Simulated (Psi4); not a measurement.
# MP2.5/aug-pcseg-1 (density fitting for correlation) run of ZnH2 (SMILES [ZnH2])

Aim: the vertical ionisation energy of ZnH2 at MP2.5/aug-pcseg-1 (density fitting for correlation), from 2 runs. 

The calculation is run with Psi4 1.11.

3 further runs of the same task are left out: 3 set aside as unsound or not needed.

## Step 1: The system as given

ZnH2: 3 atoms, total charge 0, spin state singlet. SMILES: `[ZnH2]`. Geometry: relaxed at PBE0-D4/def2-TZVP.

Bond lengths: Zn1–H2 1.544 Å, Zn1–H3 1.544 Å. Angles: H2–Zn1–H3 180.0°.

## Step 2: A single-point energy at MP2.5/aug-pcseg-1 (density fitting for correlation)

h2zn.xyz

```xyz
3
H2Zn
Zn    -0.003700    -0.021600    -0.004400
H      0.590600     1.324200     0.465500
H     -0.597900    -1.367400    -0.474400
```

calc.py

```python
import psi4

psi4.set_memory('1600 MB')
psi4.set_num_threads(1)
psi4.core.set_output_file('h2zn.out', False)

with open('h2zn.xyz') as f:
    atoms = ''.join(f.readlines()[2:])
m = psi4.geometry('0 1\n' + atoms + 'no_reorient\nno_com')

psi4.set_options({
    'scf_type': 'direct',
    'freeze_core': True,
    'mp_type': 'df',
})

E = psi4.energy('mp2.5/aug-pcseg-1')
print(f'total energy {E:.8f} hartree = {E * 27.211386:.5f} eV')
for k, v in sorted(psi4.core.scalar_variables().items()):
    print(f'{k:45s} {v:18.10f}')
```

The run is started by

```bash
python calc.py
```

h2zn.out:

```text
=> Loading Basis Set <=

    Name: AUG-PCSEG-1
    Role: ORBITAL
    Keyword: BASIS

         ---------------------------------------------------------
                                   SCF
                              RHF Reference
                        1 Threads,   1525 MiB Core
         ---------------------------------------------------------

  ==> Geometry <==

    Molecular point group: c1
    Full point group: C1

    Geometry (in Angstrom), charge = 0, multiplicity = 1:

       Center              X                  Y                   Z               Mass
    ------------   -----------------  -----------------  -----------------  -----------------
         ZN          -0.003700000000    -0.021600000000    -0.004400000000    63.929142010000
         H            0.590600000000     1.324200000000     0.465500000000     1.007825032230
         H           -0.597900000000    -1.367400000000    -0.474400000000     1.007825032230

  Running in c1 symmetry.

  Rotational constants: A =   7632.58883  B =      3.48414  C =      3.48255 [cm^-1]
  Rotational constants: A = 228819256.51254  B = 104451.81878  C = 104404.16056 [MHz]
  Nuclear repulsion =   20.729909730469121

  Charge       = 0
  Multiplicity = 1
  Electrons    = 32
  Nalpha       = 16
  Nbeta        = 16

  ==> Algorithm <==

  SCF Algorithm Type is DIRECT.
  DIIS enabled.
  MOM disabled.
  Fractional occupation disabled.
  Guess Type is SAD.
  Energy threshold   = 1.00e-08
  Density threshold  = 1.00e-08
  Integral threshold = 1.00e-12

  ==> Primary Basis <==

  Basis Set: AUG-PCSEG-1
    Blend: AUG-PCSEG-1
    Number of shells: 25
    Number of basis functions: 65
    Number of Cartesian functions: 74
    Spherical Harmonics?: true
    Max angular momentum: 3

   => Loading Basis Set <=

    Name: (AUG-PCSEG-1 AUX)
    Role: JKFIT
    Keyword: DF_BASIS_SCF

  Starting with a DF guess...

  ==> Integral Setup <==

  DFHelper Memory: AOs need 0.011 GiB; user supplied 1.118 GiB.
  SCF_SUBTYPE=INCORE selected. In-core MEM_DF algorithm will be used.
  Using in-core AOs.

  ==> MemDFJK: Density-Fitted J/K Matrices <==

    J tasked:                   Yes
    K tasked:                   Yes
    wK tasked:                   No
    Memory [MiB]:              1144
    Algorithm:                 Core
    Schwarz Cutoff:           1E-12
    Mask sparsity (%):       0.0000
    Fitting Condition:        1E-10

   => Auxiliary Basis Set <=

  Basis Set: (AUG-PCSEG-1 AUX)
    Blend: DEF2-UNIVERSAL-JKFIT
    Number of shells: 70
    Number of basis functions: 300
    Number of Cartesian functions: 417
    Spherical Harmonics?: true
    Max angular momentum: 6

  Minimum eigenvalue in the overlap matrix is 1.7491312962E-03.
  Reciprocal condition number of the overlap matrix is 3.2452644312E-04.
    Using symmetric orthogonalization.

  ==> Pre-Iterations <==

  SCF Guess: Superposition of Atomic Densities via on-the-fly atomic UHF (no occupation information).

   -------------------------
    Irrep   Nso     Nmo
   -------------------------
     A         65      65
   -------------------------
    Total      65      65
   -------------------------

  ==> Iterations <==

                           Total Energy        Delta E     RMS |[F,P]|

   @DF-RHF iter SAD: -1774.46909788477251   -1.77447e+03   0.00000e+00
   @DF-RHF iter   1: -1777.40125818018942   -2.93216e+00   2.58316e-02 ADIIS/DIIS
   @DF-RHF iter   2: -1752.49580303476409    2.49055e+01   1.07764e-01 ADIIS
   @DF-RHF iter   3: -1778.14508985873954   -2.56493e+01   2.31099e-02 ADIIS/DIIS
   @DF-RHF iter   4: -1778.69254946953765   -5.47460e-01   1.12478e-03 ADIIS/DIIS
   @DF-RHF iter   5: -1778.69638046464001   -3.83100e-03   2.65378e-04 ADIIS/DIIS
   @DF-RHF iter   6: -1778.69656505674516   -1.84592e-04   4.24671e-05 DIIS
   @DF-RHF iter   7: -1778.69657185650954   -6.79976e-06   1.41307e-05 DIIS
   @DF-RHF iter   8: -1778.69657251181297   -6.55303e-07   1.14484e-06 DIIS
   @DF-RHF iter   9: -1778.69657251687477   -5.06179e-09   2.89030e-07 DIIS
   @DF-RHF iter  10: -1778.69657251704689   -1.72122e-10   1.50772e-08 DIIS
   @DF-RHF iter  11: -1778.69657251705121   -4.32010e-12   1.77457e-09 DIIS

  DF guess converged.

  ==> DirectJK: Integral-Direct J/K Matrices <==

    J tasked:                  Yes
    K tasked:                  Yes
    wK tasked:                  No
    Integrals threads:           1
    Screening Type:           CSAM
    Screening Cutoff:        1E-12
    Incremental Fock:           No

   @RHF iter  12: -1778.69665375040381   -1.77870e+03   1.34371e-06 DIIS
   @RHF iter  13: -1778.69665375443265   -4.02883e-09   2.44394e-07 DIIS
   @RHF iter  14: -1778.69665375459590   -1.63254e-10   1.50524e-07 DIIS
   @RHF iter  15: -1778.69665375462546   -2.95586e-11   1.69179e-08 DIIS
   @RHF iter  16: -1778.69665375462819   -2.72848e-12   1.98777e-09 DIIS
  Energy and wave function converged.

  ==> Post-Iterations <==

    Orbital Energies [Eh]
    ---------------------

    Doubly Occupied:

       1A   -353.172631     2A    -44.269653     3A    -38.866516
       4A    -38.866516     5A    -38.863029     6A     -5.629750
       7A     -3.855332     8A     -3.855332     9A     -3.852299
      10A     -0.807301    11A     -0.807301    12A     -0.803205
      13A     -0.799358    14A     -0.799358    15A     -0.464235
      16A     -0.400595

    Virtual:

      17A      0.026658    18A      0.054388    19A      0.054388
      20A      0.060301    21A      0.085066    22A      0.144730
      23A      0.197166    24A      0.197166    25A      0.226301
      26A      0.230486    27A      0.259126    28A      0.259126
      29A      0.268640    30A      0.268640    31A      0.281604
      32A      0.411142    33A      0.411142    34A      0.412664
      35A      0.435146    36A      0.435146    37A      0.601396
      38A      0.679889    39A      0.710423    40A      0.753202
      41A      0.753202    42A      0.763738    43A      0.763738
      44A      0.840422    45A      0.840422    46A      0.857416
      47A      1.167196    48A      1.167196    49A      1.251727
      50A      1.251727    51A      1.596719    52A      1.760743
      53A      2.386964    54A      2.386964    55A      2.676314
      56A      2.676314    57A      2.799088    58A      3.132200
      59A      6.116896    60A      6.116896    61A      6.125265
      62A      6.125265    63A      6.140366    64A      6.140366
      65A      6.207567

    Final Occupation by Irrep:
              A
    DOCC [    16 ]
    NA   [    16 ]
    NB   [    16 ]

  @RHF Final Energy: -1778.69665375462819

   => Energetics <=

    Nuclear Repulsion Energy =             20.7299097304691209
    One-Electron Energy =               -2526.6283015517587955
    Two-Electron Energy =                 727.2017380666616191
    Total Energy =                      -1778.6966537546281870

Computation Completed

Properties will be evaluated at   0.000000,   0.000000,   0.000000 [a0]

Properties computed using the SCF density matrix

 Multipole Moments:

 ------------------------------------------------------------------------------------
     Multipole            Electronic (a.u.)      Nuclear  (a.u.)        Total (a.u.)
 ------------------------------------------------------------------------------------

 L = 1.  Multiply by 2.5417464519 to convert [e a0] to [Debye]
 Dipole X            :          0.2234804           -0.2235546           -0.0000742
 Dipole Y            :          1.3061779           -1.3061787           -0.0000008
 Dipole Z            :          0.2663360           -0.2662624            0.0000735
 Magnitude           :                                                    0.0001045

 ------------------------------------------------------------------------------------

	total time  =          2 seconds =       0.03 minutes
  Constructing Basis Sets for DFOCC...

   => Loading Basis Set <=

    Name: (AUG-PCSEG-1 AUX)
    Role: JKFIT
    Keyword: DF_BASIS_SCF

   => Loading Basis Set <=

    Name: (AUG-PCSEG-1 AUX)
    Role: RIFIT
    Keyword: DF_BASIS_CC

  Module DFOCC Options:
  ----------------------------------------------------------------------------
  ACTIVE                        => (empty)
  BASIS_RELATIVISTIC            => (empty)
  BENCH                         => (empty)
  CC_DIIS_MAX_VECS              => (empty)
  CC_DIIS_MIN_VECS              => (empty)
  CC_LAMBDA                     => (empty)
  CC_MAXITER                    => (empty)
  CC_TYPE                       => (empty)
  CHOLESKY                      => FALSE           !
  CHOLESKY_TOLERANCE            => (empty)
  CI_TYPE                       => (empty)
  COMPUT_S2                     => (empty)
  CUBEPROP_BASIS_FUNCTIONS      => (empty)
  CUBEPROP_FILEPATH             => (empty)
  CUBEPROP_ISOCONTOUR_THRESHOLD => (empty)
  CUBEPROP_ORBITALS             => (empty)
  CUBEPROP_TASKS                => (empty)
  CUBIC_BASIS_TOLERANCE         => (empty)
  CUBIC_BLOCK_MAX_POINTS        => (empty)
  CUBIC_GRID_OVERAGE            => (empty)
  CUBIC_GRID_SPACING            => (empty)
  CUTOFF                        => (empty)
  DDX                           => (empty)
  DEBUG                         => (empty)
  DERTYPE                       => (empty)
  DF_BASIS_CC                   => (empty)
  DIE_IF_NOT_CONVERGED          => (empty)
  DKH_ORDER                     => (empty)
  DOCC                          => (empty)
  DO_DIIS                       => (empty)
  DO_LEVEL_SHIFT                => (empty)
  DO_SCS                        => FALSE           !
  DO_SOS                        => FALSE           !
  E3_SCALE                      => (empty)
  EKT_IP                        => (empty)
  EXTERNAL_POTENTIAL_SYMMETRY   => (empty)
  E_CONVERGENCE                 => 1e-06           !
  FREEZE_CORE                   => 1               !
  FREEZE_CORE_POLICY            => (empty)
  FROZEN_DOCC                   => (empty)
  FROZEN_UOCC                   => (empty)
  HESS_TYPE                     => (empty)
  INTEGRAL_CUTOFF               => (empty)
  INTEGRAL_PACKAGE              => (empty)
  LEVEL_SHIFT                   => (empty)
  LINEQ_SOLVER                  => (empty)
  LITERAL_CFOUR                 => (empty)
  LS_THC_BASIS_TOLERANCE        => (empty)
  LS_THC_DF                     => (empty)
  LS_THC_PRUNING_SCHEME         => (empty)
  LS_THC_RADIAL_POINTS          => (empty)
  LS_THC_SPHERICAL_POINTS       => (empty)
  LS_THC_S_EPSILON              => (empty)
  LS_THC_WEIGHTS_TOLERANCE      => (empty)
  MAT_NUM_COLUMN_PRINT          => (empty)
  MAX_MOGRAD_CONVERGENCE        => (empty)
  MAX_RADIAL_MOMENT             => (empty)
  MBIS_D_CONVERGENCE            => (empty)
  MBIS_MAXITER                  => (empty)
  MBIS_PRUNING_SCHEME           => (empty)
  MBIS_RADIAL_POINTS            => (empty)
  MBIS_SPHERICAL_POINTS         => (empty)
  MOLDEN_WITH_VIRTUAL           => (empty)
  MOLDEN_WRITE                  => (empty)
  MO_DIIS_NUM_VECS              => (empty)
  MO_MAXITER                    => (empty)
  MO_STEP_MAX                   => (empty)
  MP2_AMP_TYPE                  => (empty)
  MP2_OS_SCALE                  => (empty)
  MP2_SOS_SCALE                 => (empty)
  MP2_SOS_SCALE2                => (empty)
  MP2_SS_SCALE                  => (empty)
  MP2_TYPE                      => (empty)
  MP_TYPE                       => DF              !
  NAT_ORBS                      => FALSE           !
  NUM_FROZEN_DOCC               => (empty)
  NUM_FROZEN_UOCC               => (empty)
  NUM_GPUS                      => (empty)
  OCC_ORBS_PRINT                => (empty)
  OEPROP                        => (empty)
  OO_SCALE                      => (empty)
  OPT_METHOD                    => (empty)
  ORBITAL_OPTIMIZER_PACKAGE     => (empty)
  ORB_OPT                       => FALSE           !
  ORB_RESP_SOLVER               => (empty)
  ORTH_TYPE                     => (empty)
  PARENT_SYMMETRY               => (empty)
  PCG_BETA_TYPE                 => (empty)
  PCG_CONVERGENCE               => (empty)
  PCG_MAXITER                   => (empty)
  PCM                           => (empty)
  PE                            => (empty)
  PPL_TYPE                      => (empty)
  PRINT                         => (empty)
  PRINT_NOONS                   => (empty)
  PROPERTIES                    => (empty)
  PROPERTIES_ORIGIN             => (empty)
  PUREAM                        => (empty)
  QCHF                          => (empty)
  QC_MODULE                     => (empty)
  RAS1                          => (empty)
  RAS2                          => (empty)
  RAS3                          => (empty)
  RAS4                          => (empty)
  READ_SCF_3INDEX               => (empty)
  REGULARIZATION                => (empty)
  REG_PARAM                     => (empty)
  RELATIVISTIC                  => (empty)
  REMP_A                        => (empty)
  RESTRICTED_DOCC               => (empty)
  RESTRICTED_UOCC               => (empty)
  RMS_MOGRAD_CONVERGENCE        => (empty)
  R_CONVERGENCE                 => (empty)
  SCF_TYPE                      => DIRECT          !
  SCREENING                     => (empty)
  SCS_TYPE                      => (empty)
  SOCC                          => (empty)
  SOS_TYPE                      => (empty)
  TRIPLES_IABC_TYPE             => (empty)
  WFN                           => (empty)
  WFN_TYPE                      => DF-OMP2.5       !
  WRITER_FILE_LABEL             => (empty)
  ZORA_BASIS_TOLERANCE          => (empty)
  ZORA_NR_DEBUG                 => (empty)
  ZORA_PRUNING_SCHEME           => (empty)
  ZORA_RADIAL_POINTS            => (empty)
  ZORA_SPHERICAL_POINTS         => (empty)

	For this residual convergence, default PCG convergence is:     1.00e-07
	For this energy convergence, default residual convergence is:     3.16e-07

 ==============================================================================
 ==============================================================================
 ==============================================================================

                    DF-MP2.5

 ==============================================================================
 ==============================================================================
 ==============================================================================

	MO spaces...

	 FC   OCC   VIR   FV
	----------------------
	  9    7    49    0

	Number of basis functions in the DF-CC basis: 198

	Total memory requirement for DF+CC int:      7.81 MB

	Computing DF-MP2 energy ...
	=======================================================================
	Nuclear Repulsion Energy (a.u.)    :    20.72990973046912
	DF-HF Energy (a.u.)                : -1778.69665375462819
	REF Energy (a.u.)                  : -1778.69665375462819
	DF-MP2 Correlation Energy (a.u.)   :    -0.28367790853687
	DF-MP2 Total Energy (a.u.)         : -1778.98033166316509
	=======================================================================

	=======================================================================
	================ MP2.5 FINAL RESULTS ==================================
	=======================================================================
	Nuclear Repulsion Energy (a.u.)    :    20.72990973046912
	SCF Energy (a.u.)                  : -1778.69665375462819
	REF Energy (a.u.)                  : -1778.69665375462819
	DF-MP3 Correlation Energy (a.u.)   :    -0.26792992694982
	DF-MP3 Total Energy (a.u.)         : -1778.96458368157801
	DF-MP2.5 Correlation Energy (a.u.) :    -0.27580391774343
	DF-MP2.5 Total Energy (a.u.)       : -1778.97245767237155
	=======================================================================

	total time  =          1 seconds =       0.02 minutes
```

On the terminal:

```text
total energy -1778.97245767 hartree = -48408.30623 eV
CURRENT CORRELATION ENERGY                         -0.2758039177
CURRENT ENERGY                                  -1778.9724576724
CURRENT REFERENCE ENERGY                        -1778.6966537546
DD SOLVATION ENERGY                                 0.0000000000
HF KINETIC ENERGY                                1781.0884443489
HF POTENTIAL ENERGY                             -3559.7850981036
HF TOTAL ENERGY                                 -1778.6966537546
HF VIRIAL RATIO                                     1.9986571186
MP2 CORRELATION ENERGY                             -0.2836779085
MP2 DOUBLES ENERGY                                 -0.2836779085
MP2 SINGLES ENERGY                                  0.0000000000
MP2 TOTAL ENERGY                                -1778.9803316632
MP2.5 CORRELATION ENERGY                           -0.2758039177
MP2.5 DOUBLES ENERGY                               -0.2758039177
MP2.5 SINGLES ENERGY                                0.0000000000
MP2.5 TOTAL ENERGY                              -1778.9724576724
MP3 CORRELATION ENERGY                             -0.2679299269
MP3 DOUBLES ENERGY                                 -0.2679299269
MP3 SINGLES ENERGY                                  0.0000000000
MP3 TOTAL ENERGY                                -1778.9645836816
NUCLEAR REPULSION ENERGY                           20.7299097305
ONE-ELECTRON ENERGY                             -2526.6283015518
PCM POLARIZATION ENERGY                             0.0000000000
PE ENERGY                                           0.0000000000
SCF ITERATION ENERGY                            -1778.6966537546
SCF ITERATIONS                                     16.0000000000
SCF TOTAL ENERGY                                -1778.6966537546
SCS(N)-MP2 CORRELATION ENERGY                    1778.6966537546
SCS(N)-MP2 TOTAL ENERGY                             0.0000000000
SCS-MP2 CORRELATION ENERGY                       1778.6966537546
SCS-MP2 TOTAL ENERGY                                0.0000000000
SOS-MP2 CORRELATION ENERGY                       1778.6966537546
SOS-MP2 TOTAL ENERGY                                0.0000000000
TWO-ELECTRON ENERGY                               727.2017380667
```

It took 4.8 s on 1 thread of Intel Xeon Platinum 8259CL at 2.50GHz (Skylake/Cascade Lake), shared host; peak memory 0.21 GiB.

[end of part 1 of 2]
